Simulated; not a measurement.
# NbSiB3: a trial structure relaxed, part 2 of 3

The task: take a trial cell of NbSiB3 to zero force and stress.

DFT PBE, scalar-relativistic, plane waves, PAW.

### 4 Spin check on a coarse mesh

File input.yaml:

```yaml
crystal:
  lattice:
    - [2.0189304631, 1.1656300464, 4.0577047648]
    - [-2.0189304631, 1.1656300464, 4.0577047648]
    - [0.0, -2.3312600927, 4.0577047648]
  atoms:
    - { symbol: Nb, position: [0.0, 0.0, 0.0], spin: 1.0 }
    - { symbol: Si, position: [0.5, 0.5, 0.5] }
    - { symbol: B, position: [0.0, 0.0, 0.5] }
    - { symbol: B, position: [0.5, 0.0, 0.0] }
    - { symbol: B, position: [0.0, 0.5, 0.0] }
basis:
  ecutwfc: 420
kpoints:
  mp_grid: { grid: [6, 6, 6] }
hamiltonian:
  xc: pbe
scf:
  occupations: { method: gaussian, width: 0.1 }
  lower_state_search: "off"
output:
  forces: true
  stress: true
  eigenvalues: true
  populations: true
magnetization:
  spin_polarized: true
```

Launch:

```console
$ dft run input.yaml --threads 1 --pin off --max-ram 2560MiB --backend cpu --events-out ev --progress --plain --runs-dir out
```

Standard output (excerpt; [...] marks lines left out):

```text
[...]
SCF converged after 16 iterations
Magnetization: 0.0000 μB (13.0000 up, 13.0000 down)
Absolute magnetization: 0.0000 μB (∫|ρ↑−ρ↓|, with the PAW one-centre terms)
Spin contamination: 0.0000 ħ² per cell (⟨S²⟩ above its minimum at these occupations)
[...]
  k-point 0 ↑: bands = ["-43.0023", "-19.2104", "-19.0986", "-19.0986", "-2.6155", "5.5089", "5.5089", "6.1903", "7.4739", "7.8775", "7.8775", "8.8516", "11.5542", "11.5542", "12.4965", "14.8095", "14.8095", "15.7616", "16.0853"]
[...]
--- Löwdin populations: 5 sites ---
  site symbol       q [e]    m [muB]
     0     Nb     12.4742     0.0000
     1     Si      3.0833    -0.0000
     2      B      3.4030    -0.0000
     3      B      3.4030    -0.0000
     4      B      3.4030    -0.0000
  spilling = 0.008976 (of n_electrons = 26.000000)
```

It took 3 s on 1 thread of AMD EPYC 9R45 (Zen 5), shared host; peak memory 0.43 GiB.

By site:

```csv
atom,Löwdin electrons
Nb1,12.47
Si2,3.08
B3,3.40
B4,3.40
B5,3.40
```

The Löwdin counts miss 0.23 of the 26 electrons, which the atomic orbitals do not span, so they are no charges.

The same cell is solved with trial moments on Nb. The largest site moment that stays is 0.00 μB and the cell's total 0.00 μB. The workflow keeps spin only above 0.25 μB on a site, so the next run goes without spin.

### 5 Full relaxation

The end of the coarse run is made exact in the group found at a tolerance of 0.06 Å and reduced to its primitive cell.

File input.yaml:

```yaml
crystal:
  lattice:
    - [2.0189304631, 1.1656300464, 4.0577047648]
    - [-2.0189304631, 1.1656300464, 4.0577047648]
    - [0.0, -2.3312600927, 4.0577047648]
  atoms:
    - { symbol: Nb, position: [0.0, 0.0, 0.0] }
    - { symbol: Si, position: [0.5, 0.5, 0.5] }
    - { symbol: B, position: [0.0, 0.0, 0.5] }
    - { symbol: B, position: [0.5, 0.0, 0.0] }
    - { symbol: B, position: [0.0, 0.5, 0.0] }
basis:
  ecutwfc: 420
kpoints:
  mp_grid: { grid: [12, 12, 12] }
hamiltonian:
  xc: pbe
scf:
  occupations: { method: gaussian, width: 0.1 }
output:
  forces: true
  stress: true
  eigenvalues: true
  write_density: true
  write_potential: true
  elf: true
  volumetric_format: npy
relax:
  adjacent_minimum: "off"
  f_tol: 0.01
  max_steps: 80
  cell: { stress_tol: 0.05 }
```

Launch:

```console
$ dft run input.yaml --threads 1 --pin off --max-ram 2560MiB --backend cpu --events-out ev --progress --plain --runs-dir out
```

Standard output:

```text
Warning: RAYON_NUM_THREADS=1 ignored (pool sized by the plan → 1); use --threads N
Engine: dft, x86_64-unknown-linux-gnu
Pseudopotentials: kind: paw
Pseudopotential: Nb, paw, valence charge 13, recommended cutoff 420 eV (normal), Nb.paw
Pseudopotential: Si, paw, valence charge 4, recommended cutoff 420 eV (normal), Si.paw
Pseudopotential: B, paw, valence charge 3, recommended cutoff 420 eV (normal), B.paw
Functional definition: PBE
  parameter kappa = 0.804
  parameter beta = 0.06672455060314922
  exchange = pbe_x(kappa = kappa, mu = beta*pi^2/3)
  correlation = pbe_c(beta = beta)
Crystal: 5 atoms, lattice volume = 57.295 Å³
Basis set: ecut = 420 eV, 1141 PW (Γ), exchange–correlation on 64×64×64 points (8 copies of the dense FFT grid, shifted against one another)
Bands: 18, of which v1, the nominal top of the filled ones, is band 13 counted from 1 (12 counted from 0)
Symmetry: 12 space group operations
Space group: R-3m (ITA 166), of the structure as read, at distance tolerance 3.9e-5 Å
k-points: 189 of 1728
Non-local potential: Nb, projectors of the file, l = 0: 3, l = 1: 2, l = 2: 2, l = 3: 1
Non-local potential: Si, projectors of the file, l = 0: 2, l = 1: 2, l = 2: 2
Non-local potential: B, projectors of the file, l = 0: 2, l = 1: 2, l = 2: 1
PAW form: soft (Blöchl's): semilocal exchange-correlation on the pseudo side does not see the compensation charge
PAW one-centre angular grid: Nb, 590 points (default); XC on 64 Gauss nodes
PAW one-centre angular grid: Si, 110 points (default); XC on 64 Gauss nodes
PAW one-centre angular grid: B, 110 points (default); XC on 64 Gauss nodes
Initial density: superposition of atomic densities (neutral atoms: chi_scale 0, normalization atom), corrected by the library's trained network
Initial wavefunctions: pseudopotential atomic-orbital guess
Functional: x = pbe(κ = 0.804, μ = 0.2195149727645171), c = pbe(β = 0.06672455060314922)
SCF iter   1: F=—  HF=-5651.495314 eV  |F-HF|=—  |Δ(HF+E_count)|=         —  Δρ=1.13e-2  dr2=8.64e-2  ethr=1.77e-3  ⟨swp⟩=5.8  Hψ=18871  notcnv=0
preconditioner: auto → Kerker (q_TF=auto, 2.392 Å⁻¹)  [metal: Δε(μ)=0.010 eV  Ē_g=7.582 eV  σ=0.100 eV  W_gap=0.06  n_scr=14 (ndim 8)  ℏωp=20.8 eV  f_vac=0.000  D(μ)=2.88/eV (n_scr^D=20)]
SCF iter   2: F=—  HF=-5651.484471 eV  |F-HF|=—  |Δ(HF+E_count)|=   1.08e-2  Δρ=5.64e-3  dr2=1.72e-2  ethr=3.32e-4  ⟨swp⟩=1.0  Hψ=4914  notcnv=0
SCF iter   3: F=—  HF=-5651.481542 eV  |F-HF|=—  |Δ(HF+E_count)|=   2.93e-3  Δρ=9.86e-4  dr2=5.81e-4  ethr=6.61e-5  ⟨swp⟩=2.4  Hψ=4973  notcnv=0
SCF iter   4: F=—  HF=-5651.481474 eV  |F-HF|=—  |Δ(HF+E_count)|=   6.77e-5  Δρ=1.86e-4  dr2=2.19e-5  ethr=2.24e-6  ⟨swp⟩=2.3  Hψ=5044  notcnv=0
SCF iter   5: F=—  HF=-5651.481479 eV  |F-HF|=—  |Δ(HF+E_count)|=   4.76e-6  Δρ=3.49e-5  dr2=7.75e-7  ethr=8.42e-8  ⟨swp⟩=2.3  Hψ=5088  notcnv=0
SCF iter   6: F=-5651.481479 eV  HF=-5651.481479 eV  |F-HF|=1.23e-9  |Δ(HF+E_count)|=   2.74e-7  Δρ=6.76e-6  dr2=3.11e-8  ethr=3.85e-10  ⟨swp⟩=11.1  Hψ=24809  notcnv=0
SCF 1 converged in 6 iterations: F = -5651.481479 eV  dr2 = 3.11e-8
relax step   1: F+E_penalty+E_count = -5651.48147924 eV  Δ(F+E_penalty+E_count) = +0.000e0 eV  max|allowed force component| = 1.491e-29 eV/Å  Δτ_max = 0.0000 Å  P = -0.142 GPa  Ω = 57.295 Å³  (6 SCF iters, dr2 threshold 1.00e-7 eV, accepted)
Crystal: 5 atoms, lattice volume = 57.120 Å³
Basis set: ecut = 420 eV, 1123 PW (Γ), exchange–correlation on 64×64×64 points (8 copies of the dense FFT grid, shifted against one another)
Initial density: handed on by an earlier stage of this run
Initial wavefunctions: those handed on with the density
iter 1 solved again at ethr=2.75e-6 eV; its pass at ethr=3.10e-3 eV (dr2=7.16e-4 eV) is discarded
SCF iter   1: F=—  HF=-5651.482988 eV  |F-HF|=—  |Δ(HF+E_count)|=         —  Δρ=8.98e-4  dr2=7.36e-4  ethr=2.75e-6  ⟨swp⟩=2.0  Hψ=20721  notcnv=0
preconditioner: auto → Kerker (q_TF=auto, 2.393 Å⁻¹)  [metal: Δε(μ)=0.005 eV  Ē_g=7.635 eV  σ=0.100 eV  W_gap=0.03  n_scr=14 (ndim 8)  ℏωp=20.8 eV  f_vac=0.000  D(μ)=2.75/eV (n_scr^D=20)]
SCF iter   2: F=—  HF=-5651.482878 eV  |F-HF|=—  |Δ(HF+E_count)|=   1.10e-4  Δρ=4.94e-4  dr2=2.16e-4  ethr=2.75e-6  ⟨swp⟩=1.0  Hψ=3402  notcnv=0
SCF iter   3: F=—  HF=-5651.482823 eV  |F-HF|=—  |Δ(HF+E_count)|=   5.55e-5  Δρ=8.54e-5  dr2=9.30e-6  ethr=8.31e-7  ⟨swp⟩=2.1  Hψ=4919  notcnv=0
SCF iter   4: F=—  HF=-5651.482821 eV  |F-HF|=—  |Δ(HF+E_count)|=   2.06e-6  Δρ=2.94e-5  dr2=5.77e-7  ethr=3.58e-8  ⟨swp⟩=2.3  Hψ=4676  notcnv=0
iter 5 did not close the SCF: its close was put off for the readings that it lacked (scf_convergence_deferred on its scf_iter line)
SCF iter   5: F=-5651.482821 eV  HF=-5651.482821 eV  |F-HF|=2.09e-10  |Δ(HF+E_count)|=   2.37e-8  Δρ=4.48e-6  dr2=1.47e-8  ethr=2.22e-9  ⟨swp⟩=2.5  Hψ=5062  notcnv=0
SCF iter   6: F=-5651.482821 eV  HF=-5651.482821 eV  |F-HF|=5.46e-11  |Δ(HF+E_count)|=   3.23e-9  Δρ=6.36e-7  dr2=2.71e-10  ethr=5.66e-11  ⟨swp⟩=5.8  Hψ=20321  notcnv=0
SCF 2 converged in 6 iterations: F = -5651.482821 eV  dr2 = 2.71e-10
relax step   2: F+E_penalty+E_count = -5651.48282066 eV  Δ(F+E_penalty+E_count) = -1.341e-3 eV  max|allowed force component| = 2.886e-30 eV/Å  Δτ_max = 0.0000 Å  P = +0.521 GPa  Ω = 57.120 Å³  energy of the carried Pulay correction = +1.548e-4 eV  (6 SCF iters, dr2 threshold 5.00e-7 eV, accepted)
Crystal: 5 atoms, lattice volume = 57.312 Å³
Basis set: ecut = 420 eV, 1117 PW (Γ), exchange–correlation on 64×64×64 points (8 copies of the dense FFT grid, shifted against one another)
iter 1 solved again at ethr=5.46e-6 eV; its pass at ethr=3.10e-3 eV (dr2=1.42e-3 eV) is discarded
SCF iter   1: F=—  HF=-5651.484111 eV  |F-HF|=—  |Δ(HF+E_count)|=         —  Δρ=1.25e-3  dr2=1.45e-3  ethr=5.46e-6  ⟨swp⟩=2.0  Hψ=20998  notcnv=0
preconditioner: auto → Kerker (q_TF=auto, 2.392 Å⁻¹)  [metal: Δε(μ)=0.015 eV  Ē_g=7.599 eV  σ=0.100 eV  W_gap=0.08  n_scr=14 (ndim 8)  ℏωp=20.8 eV  f_vac=0.000  D(μ)=2.73/eV (n_scr^D=20)]
SCF iter   2: F=—  HF=-5651.483913 eV  |F-HF|=—  |Δ(HF+E_count)|=   1.98e-4  Δρ=6.83e-4  dr2=3.72e-4  ethr=5.46e-6  ⟨swp⟩=1.0  Hψ=3402  notcnv=0
SCF iter   3: F=—  HF=-5651.483830 eV  |F-HF|=—  |Δ(HF+E_count)|=   8.30e-5  Δρ=9.08e-5  dr2=5.55e-6  ethr=1.43e-6  ⟨swp⟩=1.4  Hψ=3825  notcnv=0
iter 4 did not close the SCF: its close was put off for the readings that it lacked (scf_convergence_deferred on its scf_iter line)
SCF iter   4: F=-5651.483829 eV  HF=-5651.483829 eV  |F-HF|=1.71e-8  |Δ(HF+E_count)|=   1.68e-6  Δρ=1.77e-5  dr2=2.17e-7  ethr=2.13e-8  ⟨swp⟩=2.5  Hψ=4879  notcnv=0
iter 5 did not close the SCF: its close was put off for the readings that it lacked (scf_convergence_deferred on its scf_iter line)
SCF iter   5: F=-5651.483829 eV  HF=-5651.483829 eV  |F-HF|=1.20e-8  |Δ(HF+E_count)|=   1.43e-8  Δρ=4.31e-6  dr2=2.35e-8  ethr=8.33e-10  ⟨swp⟩=2.4  Hψ=5403  notcnv=0
SCF iter   6: F=-5651.483829 eV  HF=-5651.483829 eV  |F-HF|=1.22e-10  |Δ(HF+E_count)|=   3.63e-9  Δρ=1.16e-6  dr2=8.87e-10  ethr=9.03e-11  ⟨swp⟩=5.7  Hψ=20168  notcnv=0
SCF 3 converged in 6 iterations: F = -5651.483829 eV  dr2 = 8.87e-10
relax step   3: F+E_penalty+E_count = -5651.48382871 eV  Δ(F+E_penalty+E_count) = -1.008e-3 eV  max|allowed force component| = 1.735e-30 eV/Å  Δτ_max = 0.0000 Å  P = +0.181 GPa  Ω = 57.312 Å³  energy of the carried Pulay correction = +3.836e-5 eV  (6 SCF iters, dr2 threshold 5.00e-7 eV, accepted)
Crystal: 5 atoms, lattice volume = 57.390 Å³
iter 1 solved again at ethr=6.13e-7 eV; its pass at ethr=3.10e-3 eV (dr2=1.59e-4 eV) is discarded
SCF iter   1: F=—  HF=-5651.483860 eV  |F-HF|=—  |Δ(HF+E_count)|=         —  Δρ=3.47e-4  dr2=1.56e-4  ethr=6.13e-7  ⟨swp⟩=2.3  Hψ=20392  notcnv=0
preconditioner: auto → Kerker (q_TF=auto, 2.391 Å⁻¹)  [metal: Δε(μ)=0.016 eV  Ē_g=7.593 eV  σ=0.100 eV  W_gap=0.09  n_scr=14 (ndim 8)  ℏωp=20.8 eV  f_vac=0.000  D(μ)=2.71/eV (n_scr^D=20)]
SCF iter   2: F=—  HF=-5651.483840 eV  |F-HF|=—  |Δ(HF+E_count)|=   1.97e-5  Δρ=1.78e-4  dr2=3.75e-5  ethr=6.00e-7  ⟨swp⟩=1.0  Hψ=3402  notcnv=0
SCF iter   3: F=—  HF=-5651.483833 eV  |F-HF|=—  |Δ(HF+E_count)|=   7.90e-6  Δρ=2.42e-5  dr2=4.95e-7  ethr=1.44e-7  ⟨swp⟩=1.4  Hψ=3786  notcnv=0
iter 4 did not close the SCF: its close was put off for the readings that it lacked (scf_convergence_deferred on its scf_iter line)
SCF iter   4: F=-5651.483832 eV  HF=-5651.483832 eV  |F-HF|=4.37e-10  |Δ(HF+E_count)|=   1.91e-7  Δρ=3.70e-6  dr2=5.95e-9  ethr=1.90e-9  ⟨swp⟩=2.4  Hψ=4932  notcnv=0
iter 5 did not close the SCF: its close was put off for the readings that it lacked (scf_convergence_deferred on its scf_iter line)
SCF iter   5: F=-5651.483832 eV  HF=-5651.483832 eV  |F-HF|=1.49e-10  |Δ(HF+E_count)|=  5.64e-10  Δρ=6.74e-7  dr2=3.56e-10  ethr=2.29e-11  ⟨swp⟩=2.3  Hψ=5278  notcnv=0
SCF iter   6: F=-5651.483832 eV  HF=-5651.483832 eV  |F-HF|=3.64e-12  |Δ(HF+E_count)|=  8.19e-12  Δρ=1.41e-7  dr2=1.48e-11  ethr=1.37e-12  ⟨swp⟩=4.3  Hψ=17133  notcnv=0
SCF 4 converged in 6 iterations: F = -5651.483832 eV  dr2 = 1.48e-11
relax step   4: F+E_penalty+E_count = -5651.48383231 eV  Δ(F+E_penalty+E_count) = -3.600e-6 eV  max|allowed force component| = 8.625e-30 eV/Å  Δτ_max = 0.0000 Å  P = -0.001 GPa  Ω = 57.390 Å³  energy of the carried Pulay correction = -1.483e-5 eV  (6 SCF iters, dr2 threshold 1.15e-7 eV, accepted)
Initial wavefunctions: pseudopotential atomic-orbital guess (no wavefunctions were taken with the density)
iter 1 solved again at ethr=1.29e-6 eV; its pass at ethr=3.10e-3 eV (dr2=3.36e-4 eV) is discarded
SCF iter   1: F=—  HF=-5651.483877 eV  |F-HF|=—  |Δ(HF+E_count)|=         —  Δρ=2.06e-5  dr2=2.28e-8  ethr=1.29e-6  ⟨swp⟩=2.5  Hψ=26409  notcnv=0
eigensolver tolerance schedule: the retry pair's looser diagonalisation over-reported the residual by 14697.31 of it (diagonalisation noise at an unbounded share of the residual, at the tolerance the schedule requests for it); recorded, not acted on — ethr = c·dr2/N_el stays at c = 1.0e-1
preconditioner: auto → Kerker (q_TF=auto, 2.391 Å⁻¹)  [metal: Δε(μ)=0.015 eV  Ē_g=7.595 eV  σ=0.100 eV  W_gap=0.09  n_scr=14 (ndim 8)  ℏωp=20.8 eV  f_vac=0.000  D(μ)=2.70/eV (n_scr^D=20)]
SCF iter   2: F=—  HF=-5651.483878 eV  |F-HF|=—  |Δ(HF+E_count)|=   1.25e-6  Δρ=1.08e-5  dr2=6.24e-9  ethr=8.79e-11  ⟨swp⟩=3.5  Hψ=7823  notcnv=0
SCF iter   3: F=—  HF=-5651.483878 eV  |F-HF|=—  |Δ(HF+E_count)|=   7.75e-8  Δρ=1.63e-6  dr2=2.87e-10  ethr=2.40e-11  ⟨swp⟩=2.0  Hψ=5108  notcnv=0
iter 4 did not close the SCF: its close was put off for the readings that it lacked (scf_convergence_deferred on its scf_iter line)
SCF iter   4: F=-5651.483878 eV  HF=-5651.483878 eV  |F-HF|=1.91e-11  |Δ(HF+E_count)|=   1.30e-9  Δρ=2.74e-7  dr2=3.80e-11  ethr=1.10e-12  ⟨swp⟩=2.7  Hψ=5688  notcnv=0
iter 5 did not close the SCF: its close was put off for the readings that it lacked (scf_convergence_deferred on its scf_iter line)
SCF iter   5: F=-5651.483878 eV  HF=-5651.483878 eV  |F-HF|=1.82e-12  |Δ(HF+E_count)|=  2.73e-12  Δρ=3.50e-8  dr2=2.74e-13  ethr=1.00e-12  ⟨swp⟩=1.0  Hψ=3402  notcnv=0
iter 6 did not close the SCF: its close was put off for the readings that it lacked (scf_convergence_deferred on its scf_iter line)
SCF iter   6: F=-5651.483878 eV  HF=-5651.483878 eV  |F-HF|=9.09e-13  |Δ(HF+E_count)|=  9.09e-13  Δρ=1.04e-8  dr2=7.05e-14  ethr=1.00e-12  ⟨swp⟩=1.0  Hψ=3402  notcnv=0
iter 7 did not close the SCF: its close was put off for the readings that it lacked (scf_convergence_deferred on its scf_iter line)
SCF iter   7: F=-5651.483878 eV  HF=-5651.483878 eV  |F-HF|=3.64e-12  |Δ(HF+E_count)|=  1.82e-12  Δρ=2.25e-9  dr2=2.41e-15  ethr=1.00e-12  ⟨swp⟩=1.0  Hψ=3402  notcnv=0
SCF iter   8: F=-5651.483878 eV  HF=-5651.483878 eV  |F-HF|=1.82e-12  |Δ(HF+E_count)|=  1.82e-12  Δρ=1.04e-9  dr2=8.71e-16  ethr=1.00e-12  ⟨swp⟩=2.6  Hψ=9934  notcnv=0
SCF 5 converged in 8 iterations: F = -5651.483878 eV  dr2 = 8.71e-16
relax step   5: F+E_penalty+E_count = -5651.48387809 eV  Δ(F+E_penalty+E_count) = -4.578e-5 eV  max|allowed force component| = 4.838e-30 eV/Å  Δτ_max = 0.0000 Å  P = -0.000 GPa  Ω = 57.390 Å³  stress off target by 7.11e-3 GPa  SCF on the basis re-selected at this cell (its energy is not comparable with the rows above)  (8 SCF iters)
basis re-selected at this cell: Δ(F+E_penalty+E_count) = -4.578e-5 eV, ΔP = +0.001 GPa vs the last step (what re-selecting the basis moved, of the pressure what is left beyond the Pulay correction that the steps carried, after the strain that the cell walked since its last selection, with what the two solves' SCF thresholds leave and, on support functions, any second-order correction that the steps lacked; it is no measure of the basis error at this ecutwfc). This SCF's stress stands 7.11e-3 GPa from its target on what of the cell is left free (relax.cell.stress_tol is 5.00e-2 GPa) and its largest allowed force component is 4.84e-30 eV/Å (relax.f_tol is 1.00e-2 eV/Å): within both
SCF converged after 8 iterations
Free energy (F): -5651.483878 eV
Harris-Foulkes:  -5651.483878 eV  (|F-HF|=1.82e-12)
Internal energy: -5651.470369 eV  (E = F + TS)
E sigma→0 (E₀):  -5651.477124 eV
Entropy (-TS):   -0.013509 eV (-2.702 meV/atom)
Fermi energy:    12.307954 eV
--- Per-component energies (eV) ---
  E_band       = -82.944970
  E_kinetic    = 582.943404
  E_local      = -1079.043793  (includes V_loc(G=0)·N_el)
  E_nonlocal   = 180.148615
  E_hartree    = 362.726151
  E_xc         = -327.400127
  E_vxc        = -374.720612  (∫ρ·V_xc dr)
  E_paw        = -3821.840089  (= ΣΔE_a)
  E_vpaw       = -117.724891  (= ΣTr[D̂ρ^β])
  E_aug_tail   = 0.000005  (compensation charges beyond the density's cutoff)
  E_ewald      = -1549.004535
  E_smearing   = -0.013509  (= −TS)
  E_closure    = 0.000000  (closes the sum)
  Σ components = -5651.483878   (vs F -5651.483878, Δ=0.00e0)
--- Forces (eV/Å), atoms counted from 1 ---
  atom   1  Nb    -0.00000000     0.00000000     0.00000000
  atom   2  Si     0.00000000     0.00000000    -0.00000000
  atom   3  B     -0.00000000    -0.00000000    -0.00000000
  atom   4  B     -0.00000000     0.00000000     0.00000000
  atom   5  B     -0.00000000     0.00000000    -0.00000000
  max |Σ_I F_I| component: 7.05e-30 eV/Å
--- Stress (GPa, compression-positive) ---
        0.002965       0.000000       0.000000
        0.000000       0.002965      -0.000000
        0.000000      -0.000000      -0.007106
  P = ⅓ Tr σ = -0.0004 GPa (-0.004 kbar)
--- Band table (eV; the first three rows and the last of 189) ---
  k-point 0: bands = ["-43.0166", "-19.2483", "-19.1105", "-19.1105", "-2.5541", "5.5508", "5.5508", "6.2421", "7.5811", "7.7863", "7.7863", "8.7986", "11.5159", "11.5159", "12.4862", "14.7553", "14.7553", "15.6714"]
  k-point 1: bands = ["-43.0165", "-19.2481", "-19.1133", "-19.1111", "-2.4777", "5.0854", "5.3946", "5.9729", "7.5301", "8.0446", "8.3550", "9.0949", "11.3608", "11.5778", "12.7133", "14.2337", "14.7264", "15.8227"]
  k-point 2: bands = ["-43.0162", "-19.2476", "-19.1207", "-19.1127", "-2.2505", "4.0508", "5.0683", "5.7028", "7.5005", "8.6758", "8.9356", "10.0752", "10.9986", "11.7583", "13.0531", "13.7794", "14.6290", "15.8820"]
  k-point 188: bands = ["-43.0167", "-19.2643", "-19.1094", "-19.1094", "-1.7444", "4.5734", "5.0568", "5.0568", "5.2387", "9.5847", "9.5847", "10.1491", "10.1491", "10.8645", "12.5693", "13.4581", "13.4581", "18.5613"]
--- Relaxed structure (4 steps of the walk, 4 accepted, 1 SCFs on fresh bases) ---
  F+E_penalty+E_count = -5651.48387809 eV   max|allowed force component| = 4.838e-30 eV/Å   (the final SCF, on the basis selected at the relaxed cell)
  cell:  # Å, volume = 57.3901 Å³
    - [2.028326918458691, 1.1710550923932295, 4.026895870400669]
    - [-2.028326918458691, 1.1710550923932295, 4.026895870400669]
    - [3.01082263789263e-33, -2.342110184736839, 4.0268958704151]
  atoms:
    - { symbol: Nb, position: [8.298459732532091e-35, -9.794024806841352e-35, -1.1952710248251536e-35] }
    - { symbol: Si, position: [0.49999999999999994, 0.49999999999999994, 0.5] }
    - { symbol: B, position: [0.0, 0.0, 0.5] }
    - { symbol: B, position: [0.49999999999999994, -2.7755575615628914e-17, 5.551115123125783e-17] }
    - { symbol: B, position: [-2.7755575615628914e-17, 0.49999999999999994, 5.551115123125783e-17] }
```

It took 21 s on 1 thread of AMD EPYC 9R45 (Zen 5), shared host; peak memory 0.55 GiB.

The steps of the relaxation:

```
step  energy from step 1 (eV/cell)  largest force component (eV/Å)  pressure (GPa)  volume (Å³)
   1                        0.0000                          0.0000           -0.14        57.29
   2                       -0.0013                          0.0000            0.52        57.12
   3                       -0.0023                          0.0000            0.18        57.31
   4                       -0.0024                          0.0000            0.00        57.39
   5                       -0.0024                          0.0000            0.00        57.39
```

Step 1 is the start. Step 5 repeats the geometry before it on a plane-wave basis chosen anew for that cell, so its energy need not be comparable with the rows above.

Lengths and angles in the start's conventional setting:

|  | before | after | change |
| --- | --- | --- | --- |
| a (Å) | 4.038 | 4.057 | +0.5 % |
| b (Å) | 4.038 | 4.057 | +0.5 % |
| c (Å) | 12.173 | 12.081 | -0.8 % |
| volume (Å³/atom) | 11.46 | 11.48 | +0.2 % |
| shortest distance (Å) | 2.019 | 2.028 | +0.5 % |
| space group (0.01 Å) | R-3m | R-3m | same |

The run keeps the 12 symmetry operations of the start, so it could not have lowered the symmetry.

Axes a, b and c in the maps are those of this run's conventional cell (a, b, c = 4.057, 4.057, 12.081 Å).

Density in a lattice plane of the grid's cell (edges 4.06 and 12.08 Å, at 0.000 of the third edge), which holds Nb and Si and B.

Ten even steps from '0' (0.06 e/Å³) to '9' (4.20 e/Å³):
```
84000004
00000000
01111111
00110110
00000000
00000000
00000000
00000000
00011100
00110110
00011100
00000000
00000000
00000000
00000000
00110110
01111111
00000000
84000004
99100019
```
Columns run along the first of these edges and rows up along the second, over one cell in 8 and 20 even steps from the bottom left corner. Atoms in the plane (fractional): Nb at (0.00, 0.00), Si at (0.00, 0.50), B at (0.50, 0.50).

ELF in the same plane.

Values, 12 rows by 6 columns:
```
0.23 0.27 0.49 0.35 0.49 0.27
0.49 0.60 0.68 0.66 0.68 0.60
0.17 0.38 0.49 0.34 0.49 0.38
0.15 0.16 0.11 0.14 0.11 0.16
0.59 0.50 0.50 0.65 0.50 0.50
0.50 0.45 0.66 0.02 0.66 0.45
0.59 0.50 0.50 0.65 0.50 0.50
0.15 0.16 0.11 0.14 0.11 0.16
0.17 0.38 0.49 0.34 0.49 0.38
0.49 0.60 0.68 0.66 0.68 0.60
0.23 0.27 0.49 0.35 0.49 0.27
0.04 0.73 0.12 0.19 0.12 0.73
```
Columns run along the first of these edges and rows up along the second, over one cell in 6 and 12 even steps from the bottom left corner. Atoms in the plane (fractional): Nb at (0.00, 0.00), Si at (0.00, 0.50), B at (0.50, 0.50).

Both are smooth fields of the valence electrons: close to the nuclei they are not physical.

Outside the cores ELF peaks at 0.76 beside B, off the lines to its neighbours, 0.8 Å from B; 0.75 in the shell around B, 0.7 Å from B; 0.73 on the B–Si line, 0.8 Å from B.

[end of part 2 of 3]
